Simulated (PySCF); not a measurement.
# CH₉ClSi₃: core binding energies at several levels of theory

Aim: compute the core binding energies of CH₉ClSi₃ (`[SiH3][SiH]([SiH3])CCl`) at several levels, and see how far they spread and what each costs.

Programs: PySCF 2.14.0, with density-fitted response routines of our own. Each step states its level of theory. These are calculated values for one molecule in the gas phase, unless marked as measured. Atoms count from 0, in the outputs and in this text.

## 1. The molecule as given

14 atoms, charge 0, multiplicity 1; geometry from: GFN2-xTB. The atoms were then displaced at random by about 0.01 Å, so the start is not that level's minimum.

Bonds of the start (Å): Si0–Si1 2.30, Si1–Si2 2.31, Si1–C3 1.92, C3–Cl4 1.82, Si0–H5 1.48, Si0–H6 1.49, Si0–H7 1.45, Si1–H8 1.46, Si2–H9 1.48, Si2–H10 1.46, Si2–H11 1.48, C3–H12 1.04, C3–H13 1.10.

## 2. Optimising the geometry at PBE0-D3(BJ)/def2-SVP

Job settings and geometry (Å):

```
{"job": {"xc": "PBE0", "basis": "def2-SVP", "d3": "d3bj", "grid": 1, "shake": 0.01, "kind": "geom"}, "charge": 0, "multiplicity": 1}
Si    -1.983260     0.833900     0.203830
Si     0.040940     0.038540    -0.545620
Si     2.006060     0.981640     0.231330
C      0.135860    -1.827460    -0.100070
Cl    -1.407020    -2.619490    -0.665190
H     -3.100130     0.704440    -0.763000
H     -1.874390     2.293980     0.474410
H     -2.415930     0.228080     1.443300
H      0.081340     0.017230    -2.001740
H      2.036200     1.114320     1.710050
H      2.183300     2.330640    -0.294080
H      3.250880     0.246090    -0.096040
H      0.892960    -2.350070    -0.586850
H      0.146040    -2.006910     0.981900
```

Launch:

```sh
$ OMP_NUM_THREADS=1 python probes_run.py task.json out
```

This one command runs all jobs of the session in turn.

Standard output:

```text
step   0  E = -1371.17040367  max force = 0.048355
step   1  E = -1371.17954094  max force = 0.009129
step   2  E = -1371.18017733  max force = 0.002248
step   3  E = -1371.18031719  max force = 0.001030
step   4  E = -1371.18037085  max force = 0.001279
step   5  E = -1371.18045816  max force = 0.000917
step   6  E = -1371.18050508  max force = 0.000619
step   7  E = -1371.18054133  max force = 0.000401
step   8  E = -1371.18056259  max force = 0.000572
step   9  E = -1371.18058001  max force = 0.000569
step  10  E = -1371.18059130  max force = 0.000476
step  11  E = -1371.18059740  max force = 0.000291
optimisation converged
```

Run time: 76 s. Hardware: 1 thread of Arm Neoverse V2, shared host; peak memory 0.51 GiB.

Along the way:

```csv
step,energy from step 0 (eV),largest force component (eV/Å)
0,0.0000,2.4865
1,-0.2486,0.4694
2,-0.2660,0.1156
3,-0.2698,0.0530
4,-0.2712,0.0658
5,-0.2736,0.0472
6,-0.2749,0.0318
7,-0.2759,0.0206
8,-0.2764,0.0294
9,-0.2769,0.0293
10,-0.2772,0.0245
11,-0.2774,0.0150
```

Distances of close pairs at the start and the end, largest changes first:

```csv
bond,before (Å),after (Å),change (Å)
C3–H12,1.041,1.099,+0.059
Si0–H7,1.446,1.496,+0.050
Si0–Si1,2.300,2.346,+0.045
Si1–H8,1.457,1.496,+0.039
Si2–H10,1.459,1.495,+0.037
Si1–Si2,2.314,2.348,+0.034
C3–Cl4,1.824,1.793,-0.031
Si1–C3,1.921,1.904,-0.016
```

The end geometry stands in the next job.

```csv
at the end point,value
point group (found at 0.08 Å tolerance),C1
"rotational constants (GHz, main isotopes)","2.253, 1.062, 0.770"
dipole moment (D),1.38
```

## 3. X-ray photoelectron lines: SCAN, X2C

Job settings and geometry (Å):

```
{"job": {"kind": "xps"}, "charge": 0, "multiplicity": 1}
Si    -1.874641     0.960511     0.175280
Si     0.082532    -0.047811    -0.633566
Si     1.969663     0.953376     0.340824
C      0.021774    -1.890884    -0.158322
Cl    -1.531923    -2.603879    -0.700221
H     -3.070224     0.584957    -0.635062
H     -1.723772     2.449117     0.156022
H     -2.074542     0.524952     1.592596
H      0.159637     0.061009    -2.123874
H      1.843584     0.905716     1.831307
H      2.065781     2.382737    -0.087038
H      3.227967     0.244429    -0.051366
H      0.836383    -2.463688    -0.624090
H      0.087098    -2.024153     0.931442
```

With the program's defaults for keys left out, this is: delta-SCF UKS SCAN, pcX-2 on the ionised atom, pcseg-1 elsewhere, spin-free X2C.

Standard output:

```text
ground state, core basis on atom 0 (Si), 173 functions
  cycle   1  E = -1375.16485154  |g| = 2.35e-01
  cycle   2  E = -1375.16671011  |g| = 2.15e-01
  cycle   3  E = -1375.18073588  |g| = 5.54e-02
  cycle   4  E = -1375.18155745  |g| = 2.34e-02
  cycle   5  E = -1375.18171023  |g| = 6.23e-03
  cycle   6  E = -1375.18172452  |g| = 1.08e-03
  cycle   7  E = -1375.18172596  |g| = 2.50e-04
  E(ground) = -1375.23887500 Eh
hole in Si 1s of atom 0
  cycle   1  E = -1306.25638064  |g| = 4.35e+00
  cycle   2  E = -1306.22203340  |g| = 2.16e+00
  cycle   3  E = -1306.88349502  |g| = 7.67e-01
  cycle   4  E = -1307.27045550  |g| = 2.85e-01
  cycle   5  E = -1307.31924769  |g| = 1.24e-01
  cycle   6  E = -1307.32679237  |g| = 4.46e-02
  cycle   7  E = -1307.32782430  |g| = 1.23e-02
  cycle   8  E = -1307.32792786  |g| = 3.17e-03
  cycle   9  E = -1307.32793381  |g| = 9.08e-04
  cycle  10  E = -1307.32793564  |g| = 2.59e-04
  E(ion) = -1307.39246851 Eh   <S^2> = 0.7526   hole on atom = 1.000   binding energy = 1846.195 eV
hole in Si 2p of atom 0
  cycle   1  E = -1370.91450043  |g| = 1.23e+00
  cycle   2  E = -1370.74155510  |g| = 1.10e+00
  cycle   3  E = -1371.20388332  |g| = 2.35e-01
  cycle   4  E = -1371.24226261  |g| = 9.94e-02
  cycle   5  E = -1371.24729665  |g| = 5.21e-02
  cycle   6  E = -1371.24883754  |g| = 8.66e-03
  cycle   7  E = -1371.24888243  |g| = 2.95e-03
  cycle   8  E = -1371.24888703  |g| = 6.41e-04
  cycle   9  E = -1371.24888967  |g| = 2.27e-04
  E(ion) = -1371.31732397 Eh   <S^2> = 0.7523   hole on atom = 1.002   binding energy = 106.711 eV
  2p3/2 = 106.501 eV   2p1/2 = 107.124 eV
ground state, core basis on atom 1 (Si), 173 functions
  cycle   1  E = -1375.18310073  |g| = 2.86e-01
  cycle   2  E = -1375.18317026  |g| = 3.04e-02
  cycle   3  E = -1375.18314058  |g| = 2.50e-02
  cycle   4  E = -1375.18328535  |g| = 8.20e-03
  cycle   5  E = -1375.18330439  |g| = 1.53e-03
  cycle   6  E = -1375.18330503  |g| = 1.57e-04
  E(ground) = -1375.24004647 Eh
hole in Si 1s of atom 1
  cycle   1  E = -1306.25184507  |g| = 4.35e+00
  cycle   2  E = -1306.02642823  |g| = 2.28e+00
  cycle   3  E = -1306.64861594  |g| = 9.53e-01
  cycle   4  E = -1307.25936997  |g| = 3.34e-01
  cycle   5  E = -1307.32655524  |g| = 1.34e-01
  cycle   6  E = -1307.33465916  |g| = 5.62e-02
  cycle   7  E = -1307.33640534  |g| = 9.51e-03
  cycle   8  E = -1307.33645942  |g| = 3.83e-03
  cycle   9  E = -1307.33647260  |g| = 9.76e-04
  cycle  10  E = -1307.33647317  |g| = 3.82e-04
  E(ion) = -1307.40048260 Eh   <S^2> = 0.7528   hole on atom = 1.000   binding energy = 1846.009 eV
hole in Si 2p of atom 1
  cycle   1  E = -1370.90973210  |g| = 1.24e+00
  cycle   2  E = -1370.52893730  |g| = 1.28e+00
  cycle   3  E = -1371.18222098  |g| = 3.11e-01
  cycle   4  E = -1371.24904573  |g| = 1.08e-01
  cycle   5  E = -1371.25438799  |g| = 6.19e-02
  cycle   6  E = -1371.25663544  |g| = 7.72e-03
  cycle   7  E = -1371.25666252  |g| = 3.98e-03
  cycle   8  E = -1371.25667265  |g| = 7.97e-04
  cycle   9  E = -1371.25667394  |g| = 4.17e-04
  E(ion) = -1371.32464289 Eh   <S^2> = 0.7528   hole on atom = 1.002   binding energy = 106.544 eV
  2p3/2 = 106.329 eV   2p1/2 = 106.952 eV
ground state, core basis on atom 3 (C), 162 functions
  cycle   1  E = -1375.09230749  |g| = 6.03e-02
  cycle   2  E = -1375.09229124  |g| = 2.38e-02
  cycle   3  E = -1375.09236526  |g| = 1.84e-02
  cycle   4  E = -1375.09246755  |g| = 4.02e-03
  cycle   5  E = -1375.09247500  |g| = 8.04e-04
  cycle   6  E = -1375.09247145  |g| = 8.58e-05
  E(ground) = -1375.19095516 Eh
hole in C 1s of atom 3
  cycle   1  E = -1363.78697463  |g| = 1.51e+00
  cycle   2  E = -1361.15597546  |g| = 2.40e+00
  cycle   3  E = -1364.14279844  |g| = 5.75e-01
  cycle   4  E = -1364.33931509  |g| = 2.40e-01
  cycle   5  E = -1364.36609931  |g| = 1.24e-01
  cycle   6  E = -1364.37415404  |g| = 1.99e-02
  cycle   7  E = -1364.37442216  |g| = 7.05e-03
  cycle   8  E = -1364.37446593  |g| = 2.33e-03
  cycle   9  E = -1364.37447272  |g| = 1.52e-03
  cycle  10  E = -1364.37447523  |g| = 5.74e-04
  cycle  11  E = -1364.37447707  |g| = 2.75e-04
  E(ion) = -1364.46897747 Eh   <S^2> = 0.7781   hole on atom = 1.000   binding energy = 291.760 eV
ground state, core basis on atom 4 (Cl), 173 functions
  cycle   1  E = -1375.27528268  |g| = 4.87e-01
  cycle   2  E = -1375.27541868  |g| = 4.72e-02
  cycle   3  E = -1375.27535140  |g| = 3.67e-02
  cycle   4  E = -1375.27556037  |g| = 9.74e-03
  cycle   5  E = -1375.27558423  |g| = 2.81e-03
  cycle   6  E = -1375.27558713  |g| = 3.53e-04
  E(ground) = -1375.36063142 Eh
hole in Cl 1s of atom 4
  cycle   1  E = -1270.07697943  |g| = 5.47e+00
  cycle   2  E = -1269.62804032  |g| = 2.39e+00
  cycle   3  E = -1261.87366598  |g| = 3.01e+00
  cycle   4  E = -1271.26365569  |g| = 3.44e-01
  cycle   5  E = -1271.23052644  |g| = 4.17e-01
  cycle   6  E = -1271.32410777  |g| = 4.43e-02
  cycle   7  E = -1271.32526589  |g| = 2.33e-02
  cycle   8  E = -1271.32568019  |g| = 6.21e-03
  cycle   9  E = -1271.32570509  |g| = 1.88e-03
  cycle  10  E = -1271.32570758  |g| = 4.97e-04
  E(ion) = -1271.41817769 Eh   <S^2> = 0.7527   hole on atom = 1.000   binding energy = 2828.418 eV
hole in Cl 2p of atom 4
  cycle   1  E = -1367.21231184  |g| = 1.70e+00
  cycle   2  E = -1366.30011069  |g| = 1.60e+00
  cycle   3  E = -1367.29490935  |g| = 7.36e-01
  cycle   4  E = -1367.66523581  |g| = 1.71e-01
  cycle   5  E = -1367.67491735  |g| = 1.22e-01
  cycle   6  E = -1367.68199766  |g| = 2.47e-02
  cycle   7  E = -1367.68242703  |g| = 7.31e-03
  cycle   8  E = -1367.68247374  |g| = 1.39e-03
  cycle   9  E = -1367.68247303  |g| = 4.77e-04
  E(ion) = -1367.77504196 Eh   <S^2> = 0.7521   hole on atom = 1.001   binding energy = 206.414 eV
  2p3/2 = 205.813 eV   2p1/2 = 207.467 eV
```

Wall time 40 s (1 thread of Arm Neoverse V2, shared host); peak memory 0.57 GiB.

The holes in one table. −ε is the ground-state orbital energy:

```csv
hole,stands for,environment,ΔSCF (eV; 2p as the shell's mean),−ε (eV),⟨S²⟩
Si1s on Si0,"Si0, Si2","silicon bonded to Si, 3 H",1846.19,1793.4,0.753
Si2p on Si0,"Si0, Si2","silicon bonded to Si, 3 H",106.71,96.2,0.752
Si1s on Si1,Si1,"silicon bonded to C, 2 Si, H",1846.01,1793.5,0.753
Si2p on Si1,Si1,"silicon bonded to C, 2 Si, H",106.54,96.4,0.753
C1s on C3,C3,sp3 CH2 bonded to Cl and Si,291.76,275.3,0.778
Cl1s on Cl4,Cl4,chlorine bonded to C,2828.42,2763.5,0.753
Cl2p on Cl4,Cl4,chlorine bonded to C,206.36,193.4,0.752
```

Each hole run stands for the others of its class of like atoms.

With the spin-orbit splitting: Si0 2p3/2 106.50, 2p1/2 107.12 eV; Si1 2p3/2 106.33, 2p1/2 106.95 eV; Cl4 2p3/2 205.81, 2p1/2 207.47 eV. The table gives each 2p level as the mean over the whole 2p shell (two parts 2p3/2, one part 2p1/2), which differs a little from the single hole in the log.

## 4. Core-electron binding energies: B3LYP, X2C

The job, as its differences from that of step 3:

```diff
@@ -1,2 +1,2 @@
-{"job": {"kind": "xps"}, "charge": 0, "multiplicity": 1}
+{"job": {"kind": "xps", "xc": "B3LYP"}, "charge": 0, "multiplicity": 1}
 Si    -1.874641     0.960511     0.175280
```

Level: delta-SCF UKS B3LYP, pcX-2 on the ionised atom, pcseg-1 elsewhere, spin-free X2C.

Standard output:

```text
ground state, core basis on atom 0 (Si), 173 functions
  cycle   1  E = -1375.20873762  |g| = 2.11e-01
  cycle   2  E = -1375.21305020  |g| = 1.76e-01
  cycle   3  E = -1375.22318263  |g| = 3.55e-02
  cycle   4  E = -1375.22353065  |g| = 1.54e-02
  cycle   5  E = -1375.22358523  |g| = 4.88e-03
  cycle   6  E = -1375.22359175  |g| = 5.87e-04
  cycle   7  E = -1375.22359188  |g| = 8.99e-05
  E(ground) = -1375.22295044 Eh
hole in Si 1s of atom 0
  cycle   1  E = -1306.33692396  |g| = 4.39e+00
  cycle   2  E = -1306.67049930  |g| = 2.00e+00
  cycle   3  E = -1307.24717574  |g| = 5.53e-01
  cycle   4  E = -1307.40125473  |g| = 2.00e-01
  cycle   5  E = -1307.42655039  |g| = 6.06e-02
  cycle   6  E = -1307.42839081  |g| = 1.64e-02
  cycle   7  E = -1307.42853469  |g| = 3.85e-03
  cycle   8  E = -1307.42854453  |g| = 4.84e-04
  E(ion) = -1307.42786286 Eh   <S^2> = 0.7519   hole on atom = 1.000   binding energy = 1844.798 eV
hole in Si 2p of atom 0
  cycle   1  E = -1370.96440651  |g| = 1.22e+00
  cycle   2  E = -1370.96266166  |g| = 9.85e-01
  cycle   3  E = -1371.28989245  |g| = 1.43e-01
  cycle   4  E = -1371.30255301  |g| = 6.63e-02
  cycle   5  E = -1371.30494042  |g| = 2.84e-02
  cycle   6  E = -1371.30537837  |g| = 3.70e-03
  cycle   7  E = -1371.30538512  |g| = 7.43e-04
  cycle   8  E = -1371.30538524  |g| = 3.17e-04
  E(ion) = -1371.30475661 Eh   <S^2> = 0.7528   hole on atom = 1.002   binding energy = 106.619 eV
  2p3/2 = 106.407 eV   2p1/2 = 107.025 eV
ground state, core basis on atom 1 (Si), 173 functions
  cycle   1  E = -1375.22409685  |g| = 1.62e-01
  cycle   2  E = -1375.22416184  |g| = 2.99e-02
  cycle   3  E = -1375.22419193  |g| = 1.93e-02
  cycle   4  E = -1375.22426693  |g| = 4.49e-03
  cycle   5  E = -1375.22427318  |g| = 9.92e-04
  cycle   6  E = -1375.22427193  |g| = 5.87e-05
  E(ground) = -1375.22339781 Eh
hole in Si 1s of atom 1
  cycle   1  E = -1306.33158142  |g| = 4.39e+00
  cycle   2  E = -1306.43105590  |g| = 2.13e+00
  cycle   3  E = -1307.07092637  |g| = 7.44e-01
  cycle   4  E = -1307.39015471  |g| = 2.64e-01
  cycle   5  E = -1307.43512663  |g| = 7.08e-02
  cycle   6  E = -1307.43734554  |g| = 2.85e-02
  cycle   7  E = -1307.43777311  |g| = 4.64e-03
  cycle   8  E = -1307.43778484  |g| = 8.14e-04
  cycle   9  E = -1307.43778648  |g| = 2.15e-04
  E(ion) = -1307.43693032 Eh   <S^2> = 0.7520   hole on atom = 1.000   binding energy = 1844.564 eV
hole in Si 2p of atom 1
  cycle   1  E = -1370.95952747  |g| = 1.24e+00
  cycle   2  E = -1370.80304368  |g| = 1.13e+00
  cycle   3  E = -1371.27952863  |g| = 2.12e-01
  cycle   4  E = -1371.30913561  |g| = 7.48e-02
  cycle   5  E = -1371.31199216  |g| = 3.67e-02
  cycle   6  E = -1371.31273680  |g| = 3.91e-03
  cycle   7  E = -1371.31274669  |g| = 1.09e-03
  cycle   8  E = -1371.31274757  |g| = 3.45e-04
  E(ion) = -1371.31188059 Eh   <S^2> = 0.7525   hole on atom = 1.002   binding energy = 106.438 eV
  2p3/2 = 106.239 eV   2p1/2 = 106.857 eV
ground state, core basis on atom 3 (C), 162 functions
  cycle   1  E = -1375.16087446  |g| = 4.44e-02
  cycle   2  E = -1375.16076270  |g| = 2.85e-02
  cycle   3  E = -1375.16088185  |g| = 1.96e-02
  cycle   4  E = -1375.16098189  |g| = 2.18e-03
  cycle   5  E = -1375.16098686  |g| = 1.73e-04
  E(ground) = -1375.16030165 Eh
hole in C 1s of atom 3
  cycle   1  E = -1363.86073685  |g| = 1.52e+00
  cycle   2  E = -1361.99133419  |g| = 2.29e+00
  cycle   3  E = -1364.32252477  |g| = 4.31e-01
  cycle   4  E = -1364.42437255  |g| = 1.61e-01
  cycle   5  E = -1364.43857256  |g| = 6.92e-02
  cycle   6  E = -1364.44110261  |g| = 9.42e-03
  cycle   7  E = -1364.44117069  |g| = 3.18e-03
  cycle   8  E = -1364.44118142  |g| = 1.03e-03
  cycle   9  E = -1364.44118443  |g| = 4.95e-04
  E(ion) = -1364.44051854 Eh   <S^2> = 0.7635   hole on atom = 1.000   binding energy = 291.700 eV
ground state, core basis on atom 4 (Cl), 173 functions
  cycle   1  E = -1375.34559034  |g| = 2.65e-01
  cycle   2  E = -1375.34571829  |g| = 4.58e-02
  cycle   3  E = -1375.34571117  |g| = 3.13e-02
  cycle   4  E = -1375.34586237  |g| = 9.43e-03
  cycle   5  E = -1375.34588309  |g| = 1.79e-03
  cycle   6  E = -1375.34588694  |g| = 1.36e-04
  E(ground) = -1375.34508739 Eh
hole in Cl 1s of atom 4
  cycle   1  E = -1270.23782619  |g| = 5.52e+00
  cycle   2  E = -1270.08214335  |g| = 2.35e+00
  cycle   3  E = -1270.53223172  |g| = 1.28e+00
  cycle   4  E = -1271.46055600  |g| = 2.12e-01
  cycle   5  E = -1271.47721094  |g| = 1.59e-01
  cycle   6  E = -1271.48994605  |g| = 2.46e-02
  cycle   7  E = -1271.49029114  |g| = 8.24e-03
  cycle   8  E = -1271.49034021  |g| = 1.54e-03
  cycle   9  E = -1271.49034297  |g| = 3.23e-04
  E(ion) = -1271.48942983 Eh   <S^2> = 0.7513   hole on atom = 1.000   binding energy = 2826.056 eV
hole in Cl 2p of atom 4
  cycle   1  E = -1367.30314547  |g| = 1.66e+00
  cycle   2  E = -1366.80578711  |g| = 1.49e+00
  cycle   3  E = -1367.58108544  |g| = 5.25e-01
  cycle   4  E = -1367.76066958  |g| = 1.36e-01
  cycle   5  E = -1367.76758518  |g| = 7.94e-02
  cycle   6  E = -1367.77056523  |g| = 1.34e-02
  cycle   7  E = -1367.77069953  |g| = 2.62e-03
  cycle   8  E = -1367.77070557  |g| = 6.09e-04
  cycle   9  E = -1367.77070554  |g| = 2.48e-04
  E(ion) = -1367.76983083 Eh   <S^2> = 0.7531   hole on atom = 1.001   binding energy = 206.133 eV
  2p3/2 = 205.417 eV   2p1/2 = 207.075 eV
```

Wall time 59 s (1 thread of Arm Neoverse V2, shared host); peak memory 0.77 GiB.

Binding energies by hole, beside the orbital energy of the ground state; the difference holds orbital relaxation and, for a density functional, its self-interaction error:

```csv
hole,stands for,environment,ΔSCF (eV; 2p as the shell's mean),−ε (eV),⟨S²⟩
Si1s on Si0,"Si0, Si2","silicon bonded to Si, 3 H",1844.80,1802.9,0.752
Si2p on Si0,"Si0, Si2","silicon bonded to Si, 3 H",106.61,98.8,0.753
Si1s on Si1,Si1,"silicon bonded to C, 2 Si, H",1844.56,1803.0,0.752
Si2p on Si1,Si1,"silicon bonded to C, 2 Si, H",106.45,99.0,0.753
C1s on C3,C3,sp3 CH2 bonded to Cl and Si,291.70,278.6,0.763
Cl1s on Cl4,Cl4,chlorine bonded to C,2826.06,2772.0,0.751
Cl2p on Cl4,Cl4,chlorine bonded to C,205.97,196.2,0.753
```

Each hole run stands for the others of its class of like atoms.

With the spin-orbit splitting: Si0 2p3/2 106.41, 2p1/2 107.02 eV; Si1 2p3/2 106.24, 2p1/2 106.86 eV; Cl4 2p3/2 205.42, 2p1/2 207.07 eV. The table gives each 2p level as the mean over the whole 2p shell (two parts 2p3/2, one part 2p1/2), which differs a little from the single hole in the log.

[end of part 1 of 4]
